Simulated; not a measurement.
# Ir4Rh: further runs on a relaxed guess

Aim: for this structure of Ir4Rh, see whether it has a gap, which orbitals make up the states near it and how charge is shared, tighten the relaxation and test it by its phonons.

Computed with an electronic-structure code (DFT PBE, scalar-relativistic, plane waves, PAW, unless a step's input says otherwise).

1 further run of the same task is left out (it didn't finish). Runs told in other sessions of the task aren't counted.

### 1 The system as given

It takes space group Cmcm (No. 63, orthorhombic). The conventional cell has a = 13.717 Å, b = 4.754 Å, c = 4.434 Å, α = 90.00°, β = 90.00°, γ = 90.00°. Ir (site symmetry m) is surrounded by 11 Ir at 2.72 to 2.75 Å and 1 Rh at 2.74 Å. Ir (site symmetry m) has 4 Rh at 2.72 to 2.75 Å and 8 Ir at 2.73 to 2.75 Å in its first shell of neighbours. Rh (site symmetry m2m) is surrounded by 10 Ir at 2.72 to 2.75 Å and 2 Rh at 2.73 Å.

Coordinates:

```
CELL_PARAMETERS angstrom
6.85832 -2.37696 0.00000
6.85832 2.37696 0.00000
0.00000 0.00000 4.43418
ATOMIC_POSITIONS crystal
Ir 0.86495 0.53456 0.25000
Ir 0.06686 0.73338 0.25000
Ir 0.26662 0.93314 0.25000
Ir 0.46544 0.13505 0.25000
Ir 0.13505 0.46544 0.75000
Ir 0.53456 0.86495 0.75000
Ir 0.73338 0.06686 0.75000
Ir 0.93314 0.26662 0.75000
Rh 0.66817 0.33183 0.25000
Rh 0.33183 0.66817 0.75000
```

It is the end of an earlier relaxation with the same method, from a generated guess; it is a trial structure. At a tolerance of 0.05 Å it has space group Cmcm (No. 63); it has 14.46 Å³/atom, an uncorrected energy of +0.06 eV/atom over the elements.

### 2 Electronic structure at the relaxed geometry

Input file input.yaml:

```yaml
crystal:
  lattice:
    - [6.8583187645, -2.37696492, 0.0]
    - [6.8583187645, 2.37696492, 0.0]
    - [0.0, 0.0, 4.4341793277]
  atoms:
    - { symbol: Ir, position: [0.8649547924, 0.5345596576, 0.25] }
    - { symbol: Ir, position: [0.0668587999, 0.7333767219, 0.25] }
    - { symbol: Ir, position: [0.2666232781, 0.9331412001, 0.25] }
    - { symbol: Ir, position: [0.4654403424, 0.1350452076, 0.25] }
    - { symbol: Ir, position: [0.1350452076, 0.4654403424, 0.75] }
    - { symbol: Ir, position: [0.5345596576, 0.8649547924, 0.75] }
    - { symbol: Ir, position: [0.7333767219, 0.0668587999, 0.75] }
    - { symbol: Ir, position: [0.9331412001, 0.2666232781, 0.75] }
    - { symbol: Rh, position: [0.6681718423, 0.3318281577, 0.25] }
    - { symbol: Rh, position: [0.3318281577, 0.6681718423, 0.75] }
basis:
  ecutwfc: 420
kpoints:
  mp_grid: { grid: [8, 8, 8] }
  band_path:
    path:
      - [[0.0, 0.0, 0.0], [0.5, 0.5, 0.0], [0.28002965, 0.71997035, 0.0]]
      - [[-0.28002965, 0.28002965, 0.0], [0.0, 0.0, 0.0], [0.0, 0.0, 0.5], [-0.28002965, 0.28002965, 0.5]]
      - [[0.28002965, 0.71997035, 0.5], [0.5, 0.5, 0.5], [0.5, 0.5, 0.0]]
      - [[0.0, 0.0, 0.0], [0.0, 0.5, 0.0], [0.0, 0.5, 0.5], [0.0, 0.0, 0.5], [0.5, 0.5, 0.5]]
    npoints: 14
hamiltonian:
  xc: pbe
scf:
  occupations: { method: gaussian, width: 0.1 }
  n_extra_bands: 25
output:
  forces: true
  stress: true
  eigenvalues: true
  populations: true
  dos: { projected: true, de: 0.02, nscf_kmesh: { grid: [10, 10, 10] } }
  bader: true
  write_density: true
  write_potential: true
  elf: true
  volumetric_format: npy
```

Command:

```
$ dft run input.yaml --threads 4 --pin off --max-ram 8192MiB --backend cpu --events-out ev --progress --plain --runs-dir out
```

The log of the run, shortened:

```text
Warning: RAYON_NUM_THREADS=4 ignored (pool sized by the plan → 4); use --threads N
scf.n_extra_bands = 25 over 85 filled bands (N_el = 170.0): the run solves 110 bands
[...]
Pseudopotentials: kind: paw
Pseudopotential: Ir, paw, valence charge 17, recommended cutoff 420 eV (normal), Ir.paw
Pseudopotential: Rh, paw, valence charge 17, recommended cutoff 420 eV (normal), Rh.paw
Functional definition: PBE
[...]
Crystal: 10 atoms, lattice volume = 144.572 Å³
Basis set: ecut = 420 eV, 2803 PW (Γ), exchange–correlation on 100×100×60 points (8 copies of the dense FFT grid, shifted against one another)
Bands: 110, of which v1, the nominal top of the filled ones, is band 85 counted from 1 (84 counted from 0)
Symmetry: 8 space group operations
[...]
--- Löwdin populations: 10 sites ---
  site symbol       q [e]
     0     Ir     16.7789
     1     Ir     16.7605
     2     Ir     16.7605
     3     Ir     16.7789
     4     Ir     16.7789
     5     Ir     16.7789
     6     Ir     16.7605
     7     Ir     16.7605
     8     Rh     17.0123
     9     Rh     17.0123
  spilling = 0.010692 (of n_electrons = 170.000000)
--- Bader charges: 10 sites ---
  site symbol  charge [e]  shift [e]
     0     Ir     -0.0077     0.0000
     1     Ir     -0.0429     0.0001
     2     Ir     -0.0429     0.0001
     3     Ir     -0.0077     0.0000
     4     Ir     -0.0077     0.0000
     5     Ir     -0.0077     0.0000
     6     Ir     -0.0429     0.0001
     7     Ir     -0.0429     0.0001
     8     Rh      0.1012     0.0003
     9     Rh      0.1012     0.0003
  estimated error of the sums over rays = 4.4e-4 e
```


Per atom:

| atom | Löwdin electrons | Bader charge (e) | Bader volume (Å³) |
| --- | --- | --- | --- |
| Ir1 | 16.78 | -0.01 | 14.6 |
| Ir2 | 16.76 | -0.04 | 14.9 |
| Ir3 | 16.76 | -0.04 | 14.9 |
| Ir4 | 16.78 | -0.01 | 14.6 |
| Ir5 | 16.78 | -0.01 | 14.6 |
| Ir6 | 16.78 | -0.01 | 14.6 |
| Ir7 | 16.76 | -0.04 | 14.9 |
| Ir8 | 16.76 | -0.04 | 14.9 |
| Rh9 | 17.01 | +0.10 | 13.3 |
| Rh10 | 17.01 | +0.10 | 13.3 |

The Löwdin counts miss 1.82 of the 170 electrons, which the atomic orbitals do not span, so they are no charges.

From bands.tsv, the levels nearest the Fermi level at the path's corners, in eV from the Fermi level:

| point | band 81 | band 82 | band 83 | band 84 | band 85 | band 86 | band 87 | band 88 |
| --- | --- | --- | --- | --- | --- | --- | --- | --- |
| Γ | -0.28 | -0.09 | -0.01 | 0.02 | 0.13 | 0.22 | 0.39 | 0.43 |
| Y | -1.97 | -0.49 | -0.32 | 0.16 | 0.24 | 0.35 | 0.46 | 0.55 |
| F0 | -1.18 | -0.93 | -0.51 | -0.51 | 0.21 | 0.45 | 0.47 | 0.48 |
| Δ0 | -1.18 | -0.93 | -0.51 | -0.51 | 0.21 | 0.45 | 0.47 | 0.48 |
| Γ | -0.28 | -0.09 | -0.01 | 0.02 | 0.13 | 0.22 | 0.39 | 0.43 |
| Z | -0.47 | -0.47 | -0.44 | -0.44 | 0.30 | 0.30 | 0.54 | 0.54 |
| B0 | -0.39 | -0.39 | -0.10 | -0.10 | -0.07 | -0.07 | 0.39 | 0.39 |
| G0 | -0.39 | -0.39 | -0.10 | -0.10 | -0.07 | -0.07 | 0.39 | 0.39 |
| T | -0.58 | -0.58 | -0.52 | -0.52 | -0.04 | -0.04 | 0.08 | 0.08 |
| Y | -1.97 | -0.49 | -0.32 | 0.16 | 0.24 | 0.35 | 0.46 | 0.55 |
| Γ | -0.28 | -0.09 | -0.01 | 0.02 | 0.13 | 0.22 | 0.39 | 0.43 |
| S | -0.94 | -0.85 | -0.73 | -0.21 | -0.16 | 0.51 | 0.58 | 0.61 |
| R | -0.33 | -0.33 | -0.20 | -0.20 | 0.38 | 0.38 | 0.42 | 0.42 |
| Z | -0.47 | -0.47 | -0.44 | -0.44 | 0.30 | 0.30 | 0.54 | 0.54 |
| T | -0.58 | -0.58 | -0.52 | -0.52 | -0.04 | -0.04 | 0.08 | 0.08 |

States per cell in windows of 1 eV, from dos.tsv and pdos.tsv (zero at the Fermi level):

| from | to | total | Ir 6s | Ir 5d | Rh 4d |
| --- | --- | --- | --- | --- | --- |
| -8 | -7 | 5.26 | 2.00 | 2.65 | 0.34 |
| -7 | -6 | 10.59 | 1.33 | 7.63 | 1.15 |
| -6 | -5 | 11.56 | 0.56 | 8.77 | 1.76 |
| -5 | -4 | 11.66 | 0.40 | 8.75 | 2.08 |
| -4 | -3 | 16.18 | 0.55 | 11.67 | 3.42 |
| -3 | -2 | 14.12 | 0.51 | 9.62 | 3.29 |
| -2 | -1 | 8.89 | 0.25 | 6.08 | 2.09 |
| -1 | 0 | 9.80 | 0.20 | 7.15 | 2.17 |
| 0 | 1 | 15.41 | 0.37 | 12.07 | 2.71 |
| 1 | 2 | 3.15 | 0.61 | 1.81 | 0.30 |
| 2 | 3 | 2.77 | 0.78 | 1.04 | 0.20 |
| 3 | 4 | 2.43 | 0.75 | 0.62 | 0.12 |
| 4 | 5 | 2.49 | 0.83 | 0.43 | 0.08 |
| 5 | 6 | 2.21 | 0.69 | 0.24 | 0.05 |

Below -8 eV lie 82 or so more states.

The maps below are laid out on this run's own conventional cell (a, b, c = 13.717, 4.754, 4.434 Å).

Density in a lattice plane of the grid's cell (edges 13.72 and 4.75 Å, at 0.250 of the third edge), which holds Ir and Rh.

Ten even steps from '0' (0.29 e/Å³) to '9' (14.64 e/Å³):
```
015500264003930046200551
001000010000100001000010
100001000000000000010000
930046200551015500264003
100001000010001000010000
000000010000100001000000
```
Columns run along the first of these edges and rows up along the second, over one cell in 24 and 6 even steps from the bottom left corner. Atoms in the plane (fractional): Ir at (0.20, 0.33), Ir at (0.70, 0.83), Ir at (0.40, 0.33), Ir at (0.90, 0.83), Ir at (0.10, 0.83), Ir at (0.60, 0.33), Ir at (0.30, 0.83), Ir at (0.80, 0.33), Rh at (0.00, 0.33), Rh at (0.50, 0.83).

ELF in the same plane.

Ten even steps from '0' (0.24) to '9' (0.77):
```
244621637108980173612644
004300042000400024000340
300124110330103301142100
980173612644244621637108
400024000340004300042000
103301142100300124110330
```
Columns run along the first of these edges and rows up along the second, over one cell in 24 and 6 even steps from the bottom left corner. Atoms in the plane (fractional): Ir at (0.20, 0.33), Ir at (0.70, 0.83), Ir at (0.40, 0.33), Ir at (0.90, 0.83), Ir at (0.10, 0.83), Ir at (0.60, 0.33), Ir at (0.30, 0.83), Ir at (0.80, 0.33), Rh at (0.00, 0.33), Rh at (0.50, 0.83).

Both are smooth fields of the valence electrons: close to the nuclei they are not physical.

### 3 Tight relaxation for the response runs, on the response runs' mesh and smearing

Input file input.yaml:

```yaml
crystal:
  lattice:
    - [6.8583187645, -2.37696492, 0.0]
    - [6.8583187645, 2.37696492, 0.0]
    - [0.0, 0.0, 4.4341793277]
  atoms:
    - { symbol: Ir, position: [0.8649547924, 0.5345596576, 0.25] }
    - { symbol: Ir, position: [0.0668587999, 0.7333767219, 0.25] }
    - { symbol: Ir, position: [0.2666232781, 0.9331412001, 0.25] }
    - { symbol: Ir, position: [0.4654403424, 0.1350452076, 0.25] }
    - { symbol: Ir, position: [0.1350452076, 0.4654403424, 0.75] }
    - { symbol: Ir, position: [0.5345596576, 0.8649547924, 0.75] }
    - { symbol: Ir, position: [0.7333767219, 0.0668587999, 0.75] }
    - { symbol: Ir, position: [0.9331412001, 0.2666232781, 0.75] }
    - { symbol: Rh, position: [0.6681718423, 0.3318281577, 0.25] }
    - { symbol: Rh, position: [0.3318281577, 0.6681718423, 0.75] }
basis:
  ecutwfc: 420
kpoints:
  mp_grid: { grid: [8, 8, 8] }
hamiltonian:
  xc: pbe
scf:
  occupations: { method: fermi_dirac, width: 0.15 }
output:
  forces: true
  stress: true
  eigenvalues: true
relax:
  adjacent_minimum: "off"
  f_tol: 0.001
  max_steps: 60
  cell: { stress_tol: 0.01 }
```

Command:

```
$ dft run input.yaml --threads 4 --pin off --max-ram 8192MiB --backend cpu --events-out ev --progress --plain --runs-dir out
```

The log of the run:

```text
Warning: RAYON_NUM_THREADS=4 ignored (pool sized by the plan → 4); use --threads N
band count auto-derived: 103 (N_el = 170.0; filled up to band 85; 102 by the electrons, moments and atoms)
Engine: dft, aarch64-unknown-linux-gnu
[... 4 set-up lines as earlier in the session ...]
  parameter kappa = 0.804
  parameter beta = 0.06672455060314922
  exchange = pbe_x(kappa = kappa, mu = beta*pi^2/3)
  correlation = pbe_c(beta = beta)
Crystal: 10 atoms, lattice volume = 144.572 Å³
Basis set: ecut = 420 eV, 2803 PW (Γ), exchange–correlation on 100×100×60 points (8 copies of the dense FFT grid, shifted against one another)
Bands: 103, of which v1, the nominal top of the filled ones, is band 85 counted from 1 (84 counted from 0)
[... 1 set-up line as earlier in the session ...]
Space group: Cmcm (ITA 63), of the structure as read, at distance tolerance 5.2e-5 Å
k-points: 105 of 512
Non-local potential: Ir, projectors of the file, l = 0: 3, l = 1: 2, l = 2: 2, l = 3: 1
Non-local potential: Rh, projectors of the file, l = 0: 3, l = 1: 2, l = 2: 2, l = 3: 1
PAW form: soft (Blöchl's): semilocal exchange-correlation on the pseudo side does not see the compensation charge
PAW one-centre angular grid: Ir, 590 points (default); XC on 64 Gauss nodes
PAW one-centre angular grid: Rh, 590 points (default); XC on 64 Gauss nodes
Initial density: superposition of atomic densities (neutral atoms: chi_scale 0, normalization atom), corrected by the library's trained network
Initial wavefunctions: pseudopotential atomic-orbital guess
Functional: x = pbe(κ = 0.804, μ = 0.2195149727645171), c = pbe(β = 0.06672455060314922)
SCF iter   1: F=—  HF=-108288.192353 eV  |F-HF|=—  |Δ(HF+E_count)|=         —  Δρ=8.33e-3  dr2=7.74e-2  ethr=1.77e-3  ⟨swp⟩=5.1  Hψ=34311  notcnv=0  defer=111
preconditioner: auto → Kerker (q_TF=auto, 2.803 Å⁻¹)  [metal: Δε(μ)=0.000 eV  Ē_g=6.935 eV  σ=0.150 eV  W_gap=0.00  n_scr=50 (ndim 8)  ℏωp=29.3 eV  f_vac=0.000  D(μ)=13.01/eV (n_scr^D=162)]
SCF iter   2: F=—  HF=-108288.209824 eV  |F-HF|=—  |Δ(HF+E_count)|=   1.75e-2  Δρ=4.82e-3  dr2=2.70e-2  ethr=4.55e-5  ⟨swp⟩=2.0  Hψ=14608  notcnv=0  defer=112
SCF iter   3: F=—  HF=-108288.216214 eV  |F-HF|=—  |Δ(HF+E_count)|=   6.39e-3  Δρ=4.95e-4  dr2=6.64e-4  ethr=1.59e-5  ⟨swp⟩=2.1  Hψ=15396  notcnv=0  defer=112
SCF iter   4: F=—  HF=-108288.216226 eV  |F-HF|=—  |Δ(HF+E_count)|=   1.26e-5  Δρ=1.09e-4  dr2=5.85e-5  ethr=3.90e-7  ⟨swp⟩=1.9  Hψ=14595  notcnv=0  defer=112
SCF iter   5: F=—  HF=-108288.216632 eV  |F-HF|=—  |Δ(HF+E_count)|=   4.06e-4  Δρ=4.61e-5  dr2=1.09e-5  ethr=3.44e-8  ⟨swp⟩=2.1  Hψ=16036  notcnv=0  defer=112
SCF iter   6: F=—  HF=-108288.216631 eV  |F-HF|=—  |Δ(HF+E_count)|=   7.80e-7  Δρ=1.19e-5  dr2=2.44e-7  ethr=6.38e-9  ⟨swp⟩=1.0  Hψ=10650  notcnv=0  defer=112
SCF iter   7: F=-108288.216631 eV  HF=-108288.216631 eV  |F-HF|=8.89e-9  |Δ(HF+E_count)|=   2.11e-8  Δρ=2.65e-6  dr2=1.42e-8  ethr=5.88e-11  ⟨swp⟩=7.7  Hψ=35867  notcnv=0
SCF 1 converged in 7 iterations: F = -108288.216631 eV  dr2 = 1.42e-8
relax step   1: F+E_penalty+E_count = -108288.21663135 eV  Δ(F+E_penalty+E_count) = +0.000e0 eV  max|allowed force component| = 3.175e-2 eV/Å  Δτ_max = 0.0000 Å  P = +0.847 GPa  Ω = 144.572 Å³  (7 SCF iters, dr2 threshold 1.00e-7 eV, accepted)
[... from here on, the SCF cycles and remarks between the steps are left out ...]
relax step   2: F+E_penalty+E_count = -108288.21346469 eV  Δ(F+E_penalty+E_count) = +3.167e-3 eV  max|allowed force component| = 1.887e-2 eV/Å  Δτ_max = 0.0028 Å  P = -1.595 GPa  Ω = 145.671 Å³  energy of the carried Pulay correction = -5.907e-4 eV  (6 SCF iters, dr2 threshold 1.00e-6 eV, rejected (line search))
relax step   3: F+E_penalty+E_count = -108288.21757936 eV  Δ(F+E_penalty+E_count) = -9.480e-4 eV  max|allowed force component| = 3.128e-3 eV/Å  Δτ_max = 0.0017 Å  P = -0.018 GPa  Ω = 144.954 Å³  energy of the carried Pulay correction = -2.057e-4 eV  (9 SCF iters, accepted)
relax step   4: F+E_penalty+E_count = -108288.21758548 eV  Δ(F+E_penalty+E_count) = -6.113e-6 eV  max|allowed force component| = 8.715e-4 eV/Å  Δτ_max = 0.0002 Å  P = -0.004 GPa  Ω = 144.947 Å³  energy of the carried Pulay correction = -2.020e-4 eV  (6 SCF iters, dr2 threshold 2.44e-9 eV, accepted)
relax step   5: F+E_penalty+E_count = -108288.21777906 eV  Δ(F+E_penalty+E_count) = -1.936e-4 eV  max|allowed force component| = 8.681e-4 eV/Å  Δτ_max = 0.0000 Å  P = -0.006 GPa  Ω = 144.947 Å³  stress off target by 1.23e-2 GPa  SCF on the basis re-selected at this cell (its energy is not comparable with the rows above)  (9 SCF iters)
relax step   6: F+E_penalty+E_count = -108288.21778091 eV  Δ(F+E_penalty+E_count) = -1.857e-6 eV  max|allowed force component| = 4.619e-5 eV/Å  Δτ_max = 0.0001 Å  P = +0.000 GPa  Ω = 144.944 Å³  energy of the carried Pulay correction = +1.466e-6 eV  (8 SCF iters, dr2 threshold 3.79e-10 eV, accepted)
relax step   7: F+E_penalty+E_count = -108288.21777959 eV  Δ(F+E_penalty+E_count) = +1.326e-6 eV  max|allowed force component| = 4.608e-5 eV/Å  Δτ_max = 0.0000 Å  P = +0.000 GPa  Ω = 144.944 Å³  stress off target by 2.09e-4 GPa  SCF on the basis re-selected at this cell (its energy is not comparable with the rows above)  (12 SCF iters)
basis re-selected at this cell: Δ(F+E_penalty+E_count) = +1.326e-6 eV, ΔP = +0.000 GPa vs the last step (what re-selecting the basis moved, of the pressure what is left beyond the Pulay correction that the steps carried, after the strain that the cell walked since its last selection, with what the two solves' SCF thresholds leave and, on support functions, any second-order correction that the steps lacked; it is no measure of the basis error at this ecutwfc). This SCF's stress stands 2.09e-4 GPa from its target on what of the cell is left free (relax.cell.stress_tol is 1.00e-2 GPa) and its largest allowed force component is 4.61e-5 eV/Å (relax.f_tol is 1.00e-3 eV/Å): within both
SCF converged after 12 iterations
Free energy (F): -108288.217780 eV
Harris-Foulkes:  -108288.217780 eV  (|F-HF|=2.91e-11)
Internal energy: -108287.249485 eV  (E = F + TS)
E sigma→0 (E₀):  -108287.733632 eV
Entropy (-TS):   -0.968295 eV (-96.829 meV/atom)
Fermi energy:    24.305690 eV
--- Per-component energies (eV) ---
  E_band       = -960.664422
  E_kinetic    = 6123.944331
  E_local      = -11993.491398  (includes V_loc(G=0)·N_el)
  E_nonlocal   = 1290.037689
  E_hartree    = 4484.913306
  E_xc         = -2585.116697
  E_vxc        = -2954.667861  (∫ρ·V_xc dr)
  E_paw        = -80960.489816  (= ΣΔE_a)
  E_vpaw       = -2396.315965  (= ΣTr[D̂ρ^β])
  E_aug_tail   = 0.002171  (compensation charges beyond the density's cutoff)
  E_ewald      = -24647.049071
  E_smearing   = -0.968295  (= −TS)
  E_closure    = -0.000000  (closes the sum)
  Σ components = -108288.217780   (vs F -108288.217780, Δ=0.00e0)
--- Forces (eV/Å), atoms counted from 1 ---
  atom   1  Ir     0.00002829     0.00001736     0.00000000
  atom   2  Ir     0.00002964    -0.00004608     0.00000000
  atom   3  Ir    -0.00002964    -0.00004608    -0.00000000
  atom   4  Ir    -0.00002829     0.00001736    -0.00000000
  atom   5  Ir    -0.00002829    -0.00001736    -0.00000000
  atom   6  Ir     0.00002829    -0.00001736     0.00000000
  atom   7  Ir     0.00002964     0.00004608     0.00000000
  atom   8  Ir    -0.00002964     0.00004608    -0.00000000
  atom   9  Rh     0.00000000    -0.00001352     0.00000000
  atom  10  Rh     0.00000000     0.00001352     0.00000000
  max |Σ_I F_I| component: 1.73e-18 eV/Å
--- Stress (GPa, compression-positive) ---
        0.000006       0.000000      -0.000000
        0.000000       0.000003       0.000000
       -0.000000       0.000000       0.000209
  P = ⅓ Tr σ = 0.0001 GPa (0.001 kbar)
--- Band table (eV; the first three rows and the last of 105) ---
  k-point 0: bands = ["-68.5358", "-68.4953", "-68.4918", "-68.4902", "-68.4053", "-68.3980", "-68.3892", "-68.3797", "-54.6419", "-54.6113", "-25.7330", "-25.6286", "-25.5232", "-25.5227", "-25.4889", "-25.4434", "-25.4225", "-25.4209", "-25.3956", "-25.3710", "-25.3688", "-25.3542", "-25.3095", "-25.2687", "-25.2618", "-25.2383", "-25.2235", "-25.1819", "-25.1298", "-25.1055", "-25.1025", "-25.0823", "-25.0744", "-25.0717", "-22.6162", "-22.5473", "-22.5436", "-22.5141", "-22.4551", "-22.4159", "13.8666", "16.7719", "17.1210", "17.7345", "17.8440", "18.0777", "18.0896", "18.1212", "18.5123", "18.5339", "18.7078", "18.7268", "18.7817", "18.9172", "18.9217", "19.0277", "20.1117", "20.2439", "20.3031", "20.3757", "20.3827", "20.4195", "20.7313", "20.7474", "20.7976", "20.8416", "20.9501", "20.9855", "21.0403", "21.4197", "21.4536", "21.5357", "21.5946", "21.8125", "21.9225", "22.1324", "22.1394", "22.6431", "22.6946", "23.8953", "24.0385", "24.2336", "24.3118", "24.3400", "24.4596", "24.5494", "24.7088", "24.7583", "24.7919", "24.8194", "24.9050", "24.9565", "24.9935", "25.2277", "28.1274", "28.4346", "28.8147", "28.8937", "31.2085", "31.3420", "32.0660", "32.1083", "32.2278"]
[... 3 lines left out ...]
--- Relaxed structure (5 steps of the walk, 4 accepted, 2 SCFs on fresh bases) ---
  F+E_penalty+E_count = -108288.21777959 eV   max|allowed force component| = 4.608e-5 eV/Å   (the final SCF, on the basis selected at the relaxed cell)
  cell:  # Å, volume = 144.9439 Å³
    - [6.863646294655558, -2.378302556919753, -7.646551490445843e-19]
    - [6.863646294655558, 2.378302556919753, -7.6465514904458315e-19]
    - [-4.943803534276297e-19, 1.1390004161042417e-33, 4.43964082956857]
  atoms:
    - { symbol: Ir, position: [0.8652812215143332, 0.5342463429884784, 0.25] }
    - { symbol: Ir, position: [0.06688987445102507, 0.7334002012023313, 0.25] }
    - { symbol: Ir, position: [0.26659979879766893, 0.9331101255489751, 0.25] }
    - { symbol: Ir, position: [0.4657536570115216, 0.1347187784856669, 0.25] }
    - { symbol: Ir, position: [0.1347187784856669, 0.4657536570115216, 0.75] }
    - { symbol: Ir, position: [0.5342463429884784, 0.8652812215143332, 0.75] }
    - { symbol: Ir, position: [0.7334002012023313, 0.06688987445102507, 0.75] }
    - { symbol: Ir, position: [0.9331101255489751, 0.26659979879766893, 0.75] }
    - { symbol: Rh, position: [0.6677630051873582, 0.33223699481264174, 0.25] }
    - { symbol: Rh, position: [0.33223699481264174, 0.6677630051873582, 0.75] }
```

Run time: 3 min. Hardware: 4 threads of Arm Neoverse V1, shared host; peak memory 1.4 GiB.

Step by step:

| step | E - E(step 1) (eV/cell) | largest force component (eV/Å) | pressure (GPa) | volume (Å³) |
| --- | --- | --- | --- | --- |
| 1 | 0.0000 | 0.0318 | 0.85 | 144.57 |
| 2 | 0.0032 | 0.0189 | -1.60 | 145.67 |
| 3 | -0.0009 | 0.0031 | -0.02 | 144.95 |
| 4 | -0.0010 | 0.0009 | 0.00 | 144.95 |
| 5 | -0.0011 | 0.0009 | -0.01 | 144.95 |
| 6 | -0.0011 | 0.0000 | 0.00 | 144.94 |
| 7 | -0.0011 | 0.0000 | 0.00 | 144.94 |

Step 1 is the start. Steps 5, 7 each repeat the geometry before them on a plane-wave basis chosen anew, so the energy can jump there without any move. Step 2 was tried and not accepted.

Lengths and angles in the start's conventional setting:

|  | before | after | change |
| --- | --- | --- | --- |
| a (Å) | 13.717 | 13.727 | +0.1 % |
| b (Å) | 4.754 | 4.757 | +0.1 % |
| c (Å) | 4.434 | 4.440 | +0.1 % |
| volume (Å³/atom) | 14.46 | 14.49 | +0.3 % |
| shortest distance (Å) | 2.717 | 2.722 | +0.2 % |
| space group (0.01 Å) | Cmcm | Cmcm | same |

The run keeps the 8 symmetry operations of the start, so it could not have lowered the symmetry.

(Continued in part 2 of 2.)
